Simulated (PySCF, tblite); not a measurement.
**C₅H₁₀GeSSe: geometry, infrared bands and NMR shifts**

What infrared bands and NMR shifts should C₅H₁₀GeSSe (`C=CCCC(=S)[Se][GeH3]`) show?

The runs use tblite 0.8.0 and PySCF 2.14.0, with density-fitted response routines of our own; the level of theory stands in each step. All values are computed, except where a source is named. Atoms are numbered from 0 throughout.

### 1 The starting structure

18 atoms, charge 0, multiplicity 1; geometry from: force field or distance geometry start.

Bonds of the start (Å): C0–C1 1.34, C1–C2 1.47, C2–C3 1.51, C3–C4 1.50, C4–S5 1.42, C4–Se6 1.95, Se6–Ge7 2.37, C0–H8 1.09, C0–H9 1.09, C1–H10 1.09, C2–H11 1.12, C2–H12 1.12, C3–H13 1.12, C3–H14 1.10, Ge7–H15 1.54, Ge7–H16 1.56, Ge7–H17 1.56.

### 2 Geometry optimisation with GFN2-xTB

Job settings and geometry (Å):

```
{"job": {"kind": "relax", "xc": "GFN2-xTB", "basis": "xTB"}, "charge": 0, "multiplicity": 1}
C     -1.536800     0.167500     2.294900
C     -1.646800     0.720600     1.077900
C     -2.068400    -0.059500    -0.099300
C     -1.028200    -0.075300    -1.193900
C      0.257900    -0.699000    -0.747600
S      0.479400    -1.216600     0.559300
Se     1.744300    -0.827900    -2.000000
Ge     3.626700     0.067500    -0.869300
H     -1.217800     0.763800     3.145900
H     -1.778900    -0.871200     2.509800
H     -1.390200     1.778900     0.973900
H     -2.987100     0.408800    -0.537200
H     -2.370400    -1.071000     0.261100
H     -1.398500    -0.733100    -2.026600
H     -0.803300     0.934400    -1.570000
H      4.835500     0.031300    -1.823500
H      3.349200     1.505200    -0.343500
H      3.924800    -0.818200     0.376300
```

Run with:

```
OMP_NUM_THREADS=1 python probes_run.py task.json out
```

The driver reads the jobs from task.json and runs them one after another.

What it wrote:

```text
step      E/eV     max force
  0    -654.60859   14.474
  1    -655.24694    6.699
  2    -655.70002    3.610
  3    -655.86401    2.585
  4    -655.94300    0.599
  5    -655.97340    0.515
  6    -656.03762    0.437
  7    -656.04900    0.418
  8    -656.07516    0.398
  9    -656.09231    0.458
 10    -656.10917    0.347
 11    -656.12064    0.244
 12    -656.12808    0.223
 13    -656.13418    0.246
 14    -656.13968    0.248
 15    -656.14460    0.209
 16    -656.14949    0.170
 17    -656.15387    0.181
 18    -656.15742    0.156
 19    -656.16060    0.165
 20    -656.16356    0.155
 21    -656.16648    0.196
 22    -656.16955    0.152
 23    -656.17267    0.212
 24    -656.17620    0.227
 25    -656.18028    0.177
 26    -656.18416    0.176
 27    -656.18750    0.144
 28    -656.19101    0.199
 29    -656.19503    0.195
 30    -656.19886    0.213
 31    -656.20173    0.129
 32    -656.20389    0.128
 33    -656.20644    0.128
 34    -656.21033    0.202
 35    -656.21597    0.234
 36    -656.22288    0.239
 37    -656.22987    0.204
 38    -656.23661    0.200
 39    -656.24282    0.216
 40    -656.24799    0.167
 41    -656.25296    0.185
 42    -656.25830    0.201
 43    -656.26374    0.227
 44    -656.26630    0.279
 45    -656.27232    0.182
 46    -656.27686    0.122
 47    -656.28298    0.127
 48    -656.28810    0.200
 49    -656.29501    0.193
 50    -656.30163    0.171
 51    -656.30774    0.188
 52    -656.31275    0.198
 53    -656.31854    0.226
 54    -656.32766    0.223
 55    -656.33639    0.175
 56    -656.34119    0.180
 57    -656.34646    0.149
 58    -656.34978    0.124
 59    -656.35209    0.145
 60    -656.35404    0.155
 61    -656.35616    0.125
 62    -656.35815    0.084
 63    -656.35980    0.106
 64    -656.36122    0.105
 65    -656.36285    0.095
 66    -656.36483    0.090
 67    -656.36652    0.087
 68    -656.36754    0.068
 69    -656.36824    0.061
 70    -656.36903    0.056
 71    -656.36991    0.071
 72    -656.37067    0.066
 73    -656.37123    0.057
 74    -656.37172    0.061
 75    -656.37232    0.066
 76    -656.37310    0.091
 77    -656.37398    0.085
 78    -656.37496    0.071
 79    -656.37607    0.078
 80    -656.37726    0.077
 81    -656.37836    0.082
 82    -656.37921    0.058
 83    -656.37987    0.054
 84    -656.38043    0.051
 85    -656.38100    0.068
 86    -656.38164    0.062
 87    -656.38222    0.057
 88    -656.38279    0.049
 89    -656.38336    0.057
 90    -656.38380    0.047
 91    -656.38412    0.032
 92    -656.38438    0.037
 93    -656.38468    0.051
 94    -656.38508    0.069
 95    -656.38552    0.056
 96    -656.38590    0.049
 97    -656.38623    0.043
 98    -656.38654    0.039
 99    -656.38693    0.042
100    -656.38732    0.045
101    -656.38766    0.036
102    -656.38793    0.035
103    -656.38817    0.036
104    -656.38838    0.034
105    -656.38857    0.033
106    -656.38871    0.031
107    -656.38883    0.024
108    -656.38895    0.025
109    -656.38906    0.022
110    -656.38916    0.020
111    -656.38926    0.022
112    -656.38938    0.026
113    -656.38955    0.033
114    -656.38975    0.038
115    -656.38998    0.040
116    -656.39027    0.040
117    -656.39067    0.040
118    -656.39117    0.042
119    -656.39161    0.045
120    -656.39196    0.047
121    -656.39230    0.058
122    -656.39283    0.057
123    -656.39382    0.066
124    -656.39562    0.095
125    -656.39699    0.099
126    -656.39825    0.068
127    -656.39702    0.257
128    -656.39933    0.048
129    -656.39968    0.044
130    -656.40026    0.050
131    -656.40054    0.039
132    -656.40107    0.046
133    -656.40136    0.031
134    -656.40164    0.035
135    -656.40189    0.035
136    -656.40216    0.032
137    -656.40237    0.036
138    -656.40251    0.023
139    -656.40260    0.031
140    -656.40269    0.022
141    -656.40277    0.023
142    -656.40290    0.022
143    -656.40307    0.027
144    -656.40325    0.032
145    -656.40344    0.032
146    -656.40362    0.032
147    -656.40381    0.029
148    -656.40402    0.030
149    -656.40429    0.048
150    -656.40463    0.048
151    -656.40502    0.077
152    -656.40555    0.053
153    -656.40611    0.040
154    -656.40646    0.038
155    -656.40674    0.033
156    -656.40700    0.037
157    -656.40726    0.041
158    -656.40769    0.062
159    -656.40822    0.101
160    -656.40877    0.066
161    -656.40929    0.122
162    -656.40989    0.059
163    -656.41065    0.075
164    -656.41142    0.057
165    -656.41277    0.075
166    -656.41336    0.176
167    -656.41454    0.133
168    -656.41546    0.104
169    -656.41689    0.060
170    -656.41868    0.104
171    -656.42032    0.076
172    -656.42180    0.103
173    -656.42250    0.061
174    -656.42308    0.100
175    -656.42413    0.050
176    -656.42485    0.054
177    -656.42576    0.074
178    -656.42651    0.078
179    -656.42756    0.070
180    -656.42885    0.074
181    -656.43066    0.083
182    -656.43232    0.127
183    -656.43341    0.150
184    -656.43520    0.102
185    -656.43657    0.060
186    -656.43768    0.055
187    -656.43882    0.056
188    -656.43983    0.067
189    -656.44062    0.078
190    -656.44158    0.084
191    -656.44289    0.078
192    -656.44454    0.076
193    -656.44593    0.099
194    -656.44674    0.158
195    -656.44796    0.097
196    -656.44892    0.081
197    -656.44979    0.074
198    -656.45085    0.076
199    -656.45199    0.064
200    -656.45290    0.053
201    -656.45340    0.087
202    -656.45374    0.039
203    -656.45414    0.037
204    -656.45455    0.028
205    -656.45481    0.033
206    -656.45505    0.035
207    -656.45523    0.046
208    -656.45537    0.044
209    -656.45549    0.038
210    -656.45559    0.032
211    -656.45567    0.021
212    -656.45573    0.026
213    -656.45579    0.021
214    -656.45586    0.023
215    -656.45594    0.015
216    -656.45602    0.016
217    -656.45609    0.014
218    -656.45616    0.016
219    -656.45624    0.020
220    -656.45633    0.021
221    -656.45643    0.024
222    -656.45652    0.027
223    -656.45660    0.025
224    -656.45668    0.022
225    -656.45676    0.019
226    -656.45686    0.018
227    -656.45697    0.031
228    -656.45711    0.029
229    -656.45724    0.033
230    -656.45735    0.023
231    -656.45744    0.020
232    -656.45751    0.015
233    -656.45756    0.011
234    -656.45758    0.007
```

Hardware: 1 thread of Arm Neoverse V1, shared host.

Step by step: (not every step is listed)

| step | energy from step 0 (eV) | largest force (eV/Å) |
| --- | --- | --- |
| 0 | 0.0000 | 14.4736 |
| 1 | -0.6383 | 6.6993 |
| 2 | -1.0914 | 3.6096 |
| 3 | -1.2554 | 2.5848 |
| 4 | -1.3344 | 0.5988 |
| 5 | -1.3648 | 0.5146 |
| 6 | -1.4290 | 0.4369 |
| 7 | -1.4404 | 0.4177 |
| 8 | -1.4666 | 0.3983 |
| 30 | -1.5903 | 0.2131 |
| 52 | -1.7042 | 0.1982 |
| 74 | -1.7631 | 0.0614 |
| 96 | -1.7773 | 0.0492 |
| 118 | -1.7826 | 0.0424 |
| 140 | -1.7941 | 0.0222 |
| 162 | -1.8013 | 0.0594 |
| 184 | -1.8266 | 0.1020 |
| 206 | -1.8465 | 0.0355 |
| 228 | -1.8485 | 0.0292 |
| 229 | -1.8486 | 0.0332 |
| 230 | -1.8488 | 0.0228 |
| 231 | -1.8488 | 0.0201 |
| 232 | -1.8489 | 0.0151 |
| 233 | -1.8490 | 0.0110 |
| 234 | -1.8490 | 0.0073 |

Close pairs (by a distance rule), those that changed most:

| bond | before (Å) | after (Å) | change (Å) |
| --- | --- | --- | --- |
| C4–S5 | 1.423 | 1.632 | +0.209 |
| Ge7–H17 | 1.557 | 1.495 | -0.062 |
| Ge7–H16 | 1.556 | 1.495 | -0.061 |
| C4–Se6 | 1.948 | 1.891 | -0.057 |
| Ge7–H15 | 1.540 | 1.506 | -0.035 |
| C2–C3 | 1.510 | 1.543 | +0.032 |
| C3–H13 | 1.124 | 1.092 | -0.032 |
| Se6–Ge7 | 2.371 | 2.342 | -0.029 |

The next job starts from the end point, and lists it.

### 3 Harmonic vibrations with GFN2-xTB

Job settings and geometry (Å):

```
{"job": {"kind": "ir", "xc": "GFN2-xTB", "basis": "xTB"}, "charge": 0, "multiplicity": 1}
C     -0.962962     0.872307     1.984488
C     -1.555770     0.895405     0.805213
C     -1.983688    -0.323854     0.053365
C     -1.214932    -0.449683    -1.278020
C      0.242405    -0.598528    -1.000814
S      0.886768    -2.019875    -0.523915
Se     1.280926     0.974550    -1.150102
Ge     3.251509    -0.017470    -0.364033
H     -0.663482     1.774328     2.489833
H     -0.761856    -0.054037     2.498461
H     -1.745938     1.838204     0.306177
H     -3.050476    -0.262399    -0.175740
H     -1.803397    -1.218750     0.651229
H     -1.575679    -1.332659    -1.809661
H     -1.392252     0.442652    -1.886723
H      4.263109     1.097511    -0.350758
H      3.053084    -0.519926     1.029574
H      3.723871    -1.091459    -1.290232
```

What it wrote:

```text
mode    cm-1     km/mol
  1      25.5      0.05
  2      33.3      1.50
  3      63.3      0.48
  4      85.9      0.26
  5     106.4      5.49
  6     178.8      2.47
  7     224.9      3.36
  8     248.1      0.49
  9     260.6      0.91
 10     282.3     10.91
 11     333.7      0.74
 12     424.1      1.63
 13     456.5     14.80
 14     464.3     34.09
 15     487.6     38.70
 16     548.7     10.36
 17     647.2      1.12
 18     707.7    541.70
 19     801.9     60.95
 20     825.1     87.00
 21     837.4    118.49
 22     890.0     29.15
 23     899.6     23.66
 24     936.6      8.06
 25     982.9     53.59
 26    1019.0     16.39
 27    1040.0      9.82
 28    1084.5     41.48
 29    1177.1     13.38
 30    1187.0      2.99
 31    1214.9     59.24
 32    1279.3      3.54
 33    1286.7      4.83
 34    1316.1      1.46
 35    1412.6      0.26
 36    1445.3      5.51
 37    1465.7      4.99
 38    1715.5      6.04
 39    1933.1    135.40
 40    2024.7    333.71
 41    2056.3    327.15
 42    2940.6     14.57
 43    2961.9     29.33
 44    2973.6     11.92
 45    2994.6     16.51
 46    3042.9     26.99
 47    3096.7     15.06
 48    3128.2     29.90
```

Which atoms move in the most intense modes:

| cm⁻¹ | km/mol | atoms |
| --- | --- | --- |
| 708 | 541.7 | H15 34 %, H16 32 %, H17 31 % |
| 802 | 61.0 | H16 41 %, H17 37 %, H15 14 % |
| 825 | 87.0 | C4 21 %, C3 15 %, H14 13 %, S5 11 % |
| 837 | 118.5 | H15 52 %, H17 26 %, H16 20 % |
| 1215 | 59.2 | C4 41 %, H14 22 %, H12 15 % |
| 1933 | 135.4 | H15 65 %, H16 17 %, H17 17 % |
| 2025 | 333.7 | H17 35 %, H15 34 %, H16 30 % |
| 2056 | 327.1 | H16 52 %, H17 46 % |

### 4 Nuclear shieldings: PBE0/pcSseg-1

Settings changed since step 3:

```diff
@@ -1,2 +1,2 @@
-{"job": {"kind": "ir", "xc": "GFN2-xTB", "basis": "xTB"}, "charge": 0, "multiplicity": 1}
+{"job": {"kind": "nmr", "xc": "PBE0", "basis": "pcSseg-1"}, "charge": 0, "multiplicity": 1}
 C     -0.962962     0.872307     1.984488
```

Method: GIAO PBE0/pcSseg-1 NMR shielding, non-relativistic, gas phase.

What it wrote:

```text
coarse grid: 71688 points
cycle   1  E = -5071.7355992503  dE = -7.362e-01  |g| = 1.133e+00  |ddm| = 4.264e+00
cycle   2  E = -5071.6556376726  dE =  7.996e-02  |g| = 1.113e+00  |ddm| = 1.424e+00
cycle   3  E = -5071.7951349938  dE = -1.395e-01  |g| = 3.516e-01  |ddm| = 1.310e+00
cycle   4  E = -5071.8261463151  dE = -3.101e-02  |g| = 1.448e-01  |ddm| = 5.933e-01
cycle   5  E = -5071.8310223252  dE = -4.876e-03  |g| = 2.180e-02  |ddm| = 1.551e-01
cycle   6  E = -5071.8311215522  dE = -9.923e-05  |g| = 1.026e-02  |ddm| = 4.286e-02
cycle   7  E = -5071.8311531295  dE = -3.158e-05  |g| = 2.567e-03  |ddm| = 1.485e-02
cycle   8  E = -5071.8311541228  dE = -9.933e-07  |g| = 3.969e-04  |ddm| = 2.803e-03
final grid: 147624 points
cycle   9  E = -5071.8311420666  dE = -7.297e-08  |g| = 4.843e-04  |ddm| = 2.400e-03
cycle  10  E = -5071.8311420269  dE =  3.968e-08  |g| = 6.631e-04  |ddm| = 1.148e-03
cycle  11  E = -5071.8311421192  dE = -9.230e-08  |g| = 1.111e-04  |ddm| = 6.612e-04
cycle  12  E = -5071.8311421225  dE = -3.287e-09  |g| = 2.498e-05  |ddm| = 1.274e-04
cycle  13  E = -5071.8311421226  dE = -1.064e-10  |g| = 7.078e-06  |ddm| = 3.384e-05
converged SCF energy = -5071.8311421226

GIAO shielding tensors (ppm)
atom      isotropic    diamagn.    paramagn.     s11        s22        s33       span
  0 C       62.270     253.877    -191.607    -51.246     79.265    158.791    210.037
  1 C       41.242     257.771    -216.529    -80.045     46.151    157.621    237.666
  2 C      141.311     247.795    -106.484    128.451    143.618    151.863     23.411
  3 C      129.024     249.585    -120.560    104.730    123.668    158.675     53.944
  4 C      -92.647     261.286    -353.933   -245.557   -155.948    123.565    369.122
  5 S     -364.021    1059.303   -1423.324  -1310.341   -289.921    508.200   1818.541
  6 Se    1054.950    3001.025   -1946.075    -12.358    963.620   2213.588   2225.946
  7 Ge    1548.028    2754.918   -1206.889   1417.647   1589.763   1636.675    219.028
  8 H       26.411      29.802      -3.390     22.487     26.303     30.444      7.957
  9 H       26.367      31.545      -5.178     21.838     26.353     30.909      9.071
 10 H       25.639      32.129      -6.490     22.732     26.480     27.705      4.973
 11 H       28.945      28.986      -0.041     25.118     26.675     35.041      9.922
 12 H       29.277      31.270      -1.993     26.304     28.360     33.167      6.863
 13 H       28.269      30.680      -2.411     24.880     26.863     33.063      8.183
 14 H       28.206      31.835      -3.629     24.292     28.973     31.351      7.059
 15 H       27.336      28.271      -0.934     20.485     21.516     40.008     19.523
 16 H       27.367      28.956      -1.589     20.208     23.066     38.828     18.621
 17 H       27.248      29.136      -1.888     20.181     21.999     39.563     19.382
```

Run time: 2 min. Hardware: 1 thread of Arm Neoverse V1, shared host; peak memory 1.1 GiB.

The references, computed at this level on geometries of the same kind, shield at (ppm): ¹H TMS 31.72, ¹³C TMS 186.9, ⁷⁷Se Me2Se 1758, ³³S CS2 504, ⁷³Ge GeMe4 1331. Their shielding less the atom's gives the shift. The references are single molecules in the gas phase. Atoms listed in one row are averaged.

| atoms | environment | σ (ppm) | δ (ppm) |
| --- | --- | --- | --- |
| C4 | thiocarbonyl carbon | -92.6 | 279.6 |
| C1 | alkene CH | 41.2 | 145.7 |
| C0 | terminal =CH2 carbon | 62.3 | 124.7 |
| C3 | sp3 CH2 | 129.0 | 57.9 |
| C2 | allylic sp3 CH2 | 141.3 | 45.6 |
| H10 | hydrogen on an alkene CH | 25.64 | 6.08 |
| H9 | hydrogen on a terminal =CH2 carbon | 26.37 | 5.35 |
| H8 | hydrogen on a terminal =CH2 carbon | 26.41 | 5.31 |
| H15, H16, H17 | hydrogen on a germanium bonded to Se | 27.32 | 4.40 |
| H13, H14 | hydrogen on an sp3 CH2 | 28.24 | 3.48 |
| H11, H12 | hydrogen on an allylic sp3 CH2 | 29.11 | 2.61 |
| S5 | thione sulfur | -364 | 868 |
| Se6 | selenium bonded to C, Ge | 1055 | 703 |
| Ge7 | germanium bonded to Se, 3 H | 1548 | -217 |

The run also stored atomic charges by several schemes (e):

| atoms | Mulliken | IAO | Hirshfeld | ESP fit |
| --- | --- | --- | --- | --- |
| C0 | -0.12 | -0.31 | -0.10 | -0.54 |
| C1 | -0.26 | -0.14 | -0.05 | -0.06 |
| C2 | -0.17 | -0.25 | -0.06 | -0.11 |
| C3 | -0.10 | -0.27 | -0.08 | -0.30 |
| C4 | -0.37 | -0.18 | 0.01 | -0.03 |
| S5 | -0.04 | -0.10 | -0.10 | -0.14 |
| Se6 | -0.11 | 0.04 | 0.02 | -0.07 |
| Ge7 | 0.22 | 0.39 | 0.25 | 0.25 |

Mayer bond orders: C0–C1 1.98, C1–C2 1.02, C2–C3 1.01, C3–C4 0.96, C4–S5 1.75, C4–Se6 1.09, Se6–Ge7 0.86.

### 5 Results

```
                                                              quantity                                   value
                             strongest single infrared mode (GFN2-xTB)                    708 cm⁻¹, 542 km/mol
                                          zero-point energy (GFN2-xTB)                           79.4 kcal/mol
                                ¹³C shifts against TMS (PBE0/pcSseg-1)     279.6, 145.7, 124.7, 57.9, 45.6 ppm
¹H shifts against TMS (PBE0/pcSseg-1, means over atoms taken as alike)  6.08, 5.35, 5.31, 4.40, 3.48, 2.61 ppm
                                ³³S shifts against CS2 (PBE0/pcSseg-1)                                 868 ppm
                             ⁷⁷Se shifts against Me2Se (PBE0/pcSseg-1)                                 703 ppm
                             ⁷³Ge shifts against GeMe4 (PBE0/pcSseg-1)                                -217 ppm
```

In words: Relaxing lowered the energy by 1.849 eV in 234 steps; the close pair that moved most is C4–S5, from 1.423 to 1.632 Å. No mode is imaginary among the 48: a minimum at this level. The strongest single mode, at 708 cm⁻¹, has its largest shares on H15, H16 and H17 (the list is cut at 3 atoms). GFN2-xTB is a fitted tight-binding method: band positions and strengths are rough. Its intensities can rank the bands wrongly. The most deshielded carbon is C4 (thiocarbonyl carbon), at 279.6 ppm: low-lying n→π* states of the double bond to the heteroatom give a large paramagnetic term (-354 ppm). H10 (hydrogen on an alkene CH) lies farthest downfield among hydrogen, at 6.08 ppm; olefinic region. At PBE0/pcSseg-1: Shielding is most anisotropic at Se6 (span 2226 ppm, paramagnetic term -1946 ppm). Spin-orbit coupling is left out, which matters for shieldings and couplings at and beside the heavy atoms.
